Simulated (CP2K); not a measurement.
# BLYP-D3(BJ)/DZVP-MOLOPT-SR-GTH (core potential) run of Si2NH6Cl (SMILES N[SiH]([SiH3])Cl)

Aim: the energy change on altering one bond length of Si2NH6Cl at BLYP-D3(BJ)/DZVP-MOLOPT-SR-GTH (core potential), from 2 runs. 

The calculation is run with CP2K 2026.2.

1 further run of the same task is left out (set aside as unsound or not needed).

## Step 1: The structure to begin with

The species is Si2NH6Cl (10 atoms), meant as a singlet with charge 0. SMILES: `N[SiH]([SiH3])Cl`. The shape is that of a PBE0-D4/def2-TZVP optimisation. This is one conformer, not always the lowest.

Bond lengths: N1–Si2 1.706 Å, Si2–Si3 2.336 Å, Si2–Cl4 2.083 Å, N1–H5 1.008 Å, N1–H6 1.008 Å, Si2–H7 1.482 Å, Si3–H8 1.486 Å, Si3–H9 1.489 Å, Si3–H10 1.488 Å. Some angles: N1–Si2–Si3 109.4°, N1–Si2–Cl4 114.5°, Si3–Si2–Cl4 106.1°, N1–Si2–H7 107.1°, Si3–Si2–H7 114.7°, Cl4–Si2–H7 105.1°, Si2–N1–H5 120.5°, Si2–N1–H6 120.3°, Si2–Si3–H8 110.2°, Si2–Si3–H9 108.8°.

## Step 2: The energy at BLYP-D3(BJ)/DZVP-MOLOPT-SR-GTH (core potential)

molecule.inp

```
&FORCE_EVAL
 METHOD QS
 &DFT
  BASIS_SET_FILE_NAME BASIS_MOLOPT
  POTENTIAL_FILE_NAME GTH_POTENTIALS
  CHARGE 0
  MULTIPLICITY 1
  &QS
   METHOD GPW
   EPS_DEFAULT 1.0E-10
  &END
  &MGRID
   CUTOFF 400
   REL_CUTOFF 50
   NGRIDS 4
  &END
  &POISSON
   PERIODIC NONE
   POISSON_SOLVER MULTIPOLE
  &END
  &SCF
   SCF_GUESS ATOMIC
   EPS_SCF 1.0E-06
   MAX_SCF 80
   ADDED_MOS 3
   &DIAGONALIZATION
    ALGORITHM STANDARD
   &END
   &MIXING
    METHOD BROYDEN_MIXING
    ALPHA 0.3
    NBUFFER 8
   &END
  &END
  &XC
   &XC_FUNCTIONAL BLYP
   &END
   &VDW_POTENTIAL
    POTENTIAL_TYPE PAIR_POTENTIAL
    &PAIR_POTENTIAL
     TYPE DFTD3(BJ)
     PARAMETER_FILE_NAME dftd3.dat
     REFERENCE_FUNCTIONAL BLYP
     R_CUTOFF 15
    &END
   &END
  &END
  &PRINT
   &MOMENTS
    PERIODIC F
    REFERENCE COM
    MAX_MOMENT 1
   &END
   &MO ON
    ENERGIES T
    OCCUPATION_NUMBERS T
    NDIGITS 6
    &EACH
     QS_SCF 0
    &END
    ADD_LAST NUMERIC
   &END
   &HIRSHFELD OFF
   &END
  &END
 &END
 &SUBSYS
  &CELL
   ABC [angstrom] 10.6 11.8 11.1
   PERIODIC NONE
  &END
  &COORD
   N      4.652950     7.630550     4.957750
   Si     5.064650     6.014550     4.599650
   Si     5.831350     4.959350     6.537950
   Cl     3.483750     4.854350     3.895950
   H      4.086550     7.847450     5.762250
   H      4.495750     8.292450     4.213850
   H      6.042450     6.050150     3.486150
   H      6.025550     3.507550     6.289450
   H      4.817250     5.136350     7.613850
   H      7.116250     5.557550     6.989750
  &END
  &KIND N
   BASIS_SET DZVP-MOLOPT-SR-GTH-q5
   POTENTIAL GTH-BLYP-q5
  &END
  &KIND Si
   BASIS_SET DZVP-MOLOPT-SR-GTH-q4
   POTENTIAL GTH-BLYP-q4
  &END
  &KIND Cl
   BASIS_SET DZVP-MOLOPT-SR-GTH-q7
   POTENTIAL GTH-BLYP-q7
  &END
  &KIND H
   BASIS_SET DZVP-MOLOPT-SR-GTH-q1
   POTENTIAL GTH-BLYP-q1
  &END
 &END
&END

&GLOBAL
 PROJECT molecule
 RUN_TYPE ENERGY
 PRINT_LEVEL MEDIUM
&END
```

Launch:

```console
$ OMP_NUM_THREADS=1 cp2k.psmp -i molecule.inp > molecule.out 2>&1
```

The log of the run:

```text
CP2K| version string:                                       CP2K version 2026.2
[...]
 GLOBAL| Method name                                                        CP2K
[...]
 GLOBAL| Run type                                                         ENERGY
[...]
 DFT| Spin restricted Kohn-Sham (RKS) calculation                            RKS
 DFT| Multiplicity                                                             1
[...]
 DFT| Charge                                                                   0
[...]
 FUNCTIONAL| BECKE88:
 FUNCTIONAL| LYP:
[...]
 QS| Method:                                                                 GPW
[...]
 QS| Density cutoff [a.u.]:                                                200.0
[...]
 QS| Relative density cutoff [a.u.]:                                        25.0
[...]
                             - Atoms:                                         10
[...]
                             - Spherical basis functions:                     82
[...]
 Number of electrons:                                                         26
[...]
     1 NoMix/Diag. 0.30E+00    1.1     1.16447873       -35.4758587453 -3.55E+01
[...]
    20 Broy./Diag. 0.30E+00    1.5     0.00000081       -36.2841405121 -3.53E-06
  *** SCF run converged in    20 steps ***
[...]
  Overlap energy of the core charge distribution:               0.00000024289915
  Self energy of the core charge distribution:                -87.62400079342646
  Core Hamiltonian energy:                                     22.66622178812129
  Hartree energy:                                              38.61811114677517
  Exchange-correlation energy:                                 -9.92410454013853
  Dispersion energy:                                           -0.02036835629802
  Total energy:                                               -36.28414051206740
[...]
                     Mulliken Population Analysis
 #  Atom  Element  Kind  Atomic population                           Net charge
       1     N        1          5.232736                             -0.232736
       2     Si       2          3.802540                              0.197460
       3     Si       2          4.141446                             -0.141446
       4     Cl       3          7.196480                             -0.196480
       5     H        4          0.890922                              0.109078
       6     H        4          0.890850                              0.109150
       7     H        4          0.962492                              0.037508
       8     H        4          0.960010                              0.039990
       9     H        4          0.961372                              0.038628
      10     H        4          0.961153                              0.038847
 # Total charge                             26.000000                 -0.000000
[...]
  Dipole moment [Debye]
    X=  0.1725784E+00 Y=  0.1676035E+01 Z=  0.5512616E+00  Total=      1.7727851
 ENERGY| Total FORCE_EVAL ( QS ) energy [hartree]            -36.284140512067395
[...]
```

It took 30 s on 1 thread of Arm Neoverse V2, shared host; peak memory 1.8 GiB.

## Step 3: The distorted shape, same level

gas.inp

```
&GLOBAL
 PROJECT gas
 RUN_TYPE ENERGY
 PRINT_LEVEL MEDIUM
&END GLOBAL

&FORCE_EVAL
 METHOD QS
 &DFT
  BASIS_SET_FILE_NAME BASIS_MOLOPT
  POTENTIAL_FILE_NAME GTH_POTENTIALS
  CHARGE 0
  MULTIPLICITY 1
  # Quickstep
  &QS
   METHOD GPW
   EPS_DEFAULT 1.0E-10
  &END QS
  # real-space grids
  &MGRID
   CUTOFF 400
   REL_CUTOFF 50
   NGRIDS 4
  &END MGRID
  &POISSON
   PERIODIC NONE
   POISSON_SOLVER MULTIPOLE
  &END POISSON
  &SCF
   SCF_GUESS ATOMIC
   EPS_SCF 1.0E-06
   MAX_SCF 150
   ADDED_MOS 10
   &DIAGONALIZATION
    ALGORITHM STANDARD
   &END DIAGONALIZATION
   &MIXING
    METHOD BROYDEN_MIXING
    ALPHA 0.2
    NBUFFER 8
   &END MIXING
  &END SCF
  &XC
   &XC_FUNCTIONAL BLYP
   &END XC_FUNCTIONAL
   &VDW_POTENTIAL
    POTENTIAL_TYPE PAIR_POTENTIAL
    &PAIR_POTENTIAL
     TYPE DFTD3(BJ)
     PARAMETER_FILE_NAME dftd3.dat
     REFERENCE_FUNCTIONAL BLYP
     R_CUTOFF 15
    &END PAIR_POTENTIAL
   &END VDW_POTENTIAL
  &END XC
  # extra output
  &PRINT
   &MOMENTS
    PERIODIC F
    REFERENCE COM
    MAX_MOMENT 1
   &END MOMENTS
   &MO ON
    ENERGIES T
    OCCUPATION_NUMBERS T
    NDIGITS 6
    &EACH
     QS_SCF 0
    &END EACH
    ADD_LAST NUMERIC
   &END MO
   &HIRSHFELD OFF
   &END HIRSHFELD
  &END PRINT
 &END DFT
 # atoms, cell and kinds
 &SUBSYS
  &CELL
   ABC [angstrom] 10.6 12.5 11.1
   PERIODIC NONE
  &END CELL
  &COORD
   UNIT bohr
   N     -1.1291132     4.4716740    -0.6658431
   Si    -0.3511130     1.4178766    -1.3425540
   Si     1.0977400    -0.5761624     2.3203021
   Cl    -3.3385810    -0.7745836    -2.6723543
   H     -2.1994541     4.8815556     0.8544416
   H     -1.4261782     5.7224838    -2.0716104
   H      1.4966612     1.4851509    -3.4467641
   H      1.6482191    -4.6914341     1.6159048
   H     -0.8186312    -0.2416809     4.3534584
   H      3.5258491     0.5542718     3.1740804
  &END COORD
  &TOPOLOGY
   &CENTER_COORDINATES
   &END CENTER_COORDINATES
  &END TOPOLOGY
  &KIND N
   BASIS_SET DZVP-MOLOPT-SR-GTH-q5
   POTENTIAL GTH-BLYP-q5
  &END KIND
  &KIND Si
   BASIS_SET DZVP-MOLOPT-SR-GTH-q4
   POTENTIAL GTH-BLYP-q4
  &END KIND
  &KIND Cl
   BASIS_SET DZVP-MOLOPT-SR-GTH-q7
   POTENTIAL GTH-BLYP-q7
  &END KIND
  &KIND H
   BASIS_SET DZVP-MOLOPT-SR-GTH-q1
   POTENTIAL GTH-BLYP-q1
  &END KIND
 &END SUBSYS
&END FORCE_EVAL
```

Launch:

```console
$ OMP_NUM_THREADS=1 cp2k.psmp -i gas.inp -o gas.out
```

The log of the run (excerpt; [...] marks lines left out):

```text
CP2K| version string:                                       CP2K version 2026.2
[...]
 GLOBAL| Method name                                                        CP2K
[...]
 GLOBAL| Run type                                                         ENERGY
[...]
 DFT| Spin restricted Kohn-Sham (RKS) calculation                            RKS
 DFT| Multiplicity                                                             1
[...]
 DFT| Charge                                                                   0
[...]
 FUNCTIONAL| BECKE88:
 FUNCTIONAL| LYP:
[...]
 QS| Method:                                                                 GPW
[...]
 QS| Density cutoff [a.u.]:                                                200.0
[...]
 QS| Relative density cutoff [a.u.]:                                        25.0
[...]
                             - Atoms:                                         10
[...]
                             - Spherical basis functions:                     82
[...]
 Number of electrons:                                                         26
[...]
     1 NoMix/Diag. 0.20E+00    1.2     1.11196047       -35.4214027289 -3.54E+01
[...]
    24 Broy./Diag. 0.20E+00    1.6     0.00000047       -36.2073353443 -3.37E-06
  *** SCF run converged in    24 steps ***
[...]
  Overlap energy of the core charge distribution:               0.00000023393107
  Self energy of the core charge distribution:                -87.62400079342646
  Core Hamiltonian energy:                                     22.50649342509022
  Hartree energy:                                              38.76263277434591
  Exchange-correlation energy:                                 -9.83021836703133
  Dispersion energy:                                           -0.02224261717017
  Total energy:                                               -36.20733534426076
[...]
                     Mulliken Population Analysis
 #  Atom  Element  Kind  Atomic population                           Net charge
       1     N        1          5.225215                             -0.225215
       2     Si       2          3.793430                              0.206570
       3     Si       2          4.295120                             -0.295120
[...]
  Dipole moment [Debye]
    X=  0.1078738E+00 Y=  0.1767600E+01 Z=  0.4667728E+00  Total=      1.8313722
 ENERGY| Total FORCE_EVAL ( QS ) energy [hartree]            -36.207335344260763
[...]
```

Run time: 39 s. Hardware: 1 thread of Arm Neoverse V2, shared host; peak memory 2 GiB.

## Step 4: Results

At BLYP-D3(BJ)/DZVP-MOLOPT-SR-GTH (core potential):

| quantity | value |
| --- | --- |
| first shape: total energy | -36.28414 Eh |
| first shape: dipole moment | 1.77 D |
| first shape: HOMO energy | -6.39 eV |
| first shape: LUMO energy | -0.47 eV |
| first shape: HOMO–LUMO gap | 5.92 eV |
| first shape: dispersion energy | -53.48 kJ/mol |
| distorted shape: total energy | -36.20734 Eh |
| distorted shape: dipole moment | 1.83 D |
| distorted shape: HOMO energy | -6.29 eV |
| distorted shape: LUMO energy | -1.64 eV |
| distorted shape: HOMO–LUMO gap | 4.65 eV |
| distorted shape: dispersion energy | -58.40 kJ/mol |
| energy change with the Si3–H8 bond stretched from 1.486 to 2.228 Å | 2.090 eV |

**Reading.** With the Si3–H8 bond stretched from 1.486 to 2.228 Å the energy rises by 2.09 eV (202 kJ/mol). The first shape isn't relaxed at this level, so the change isn't measured from a minimum.
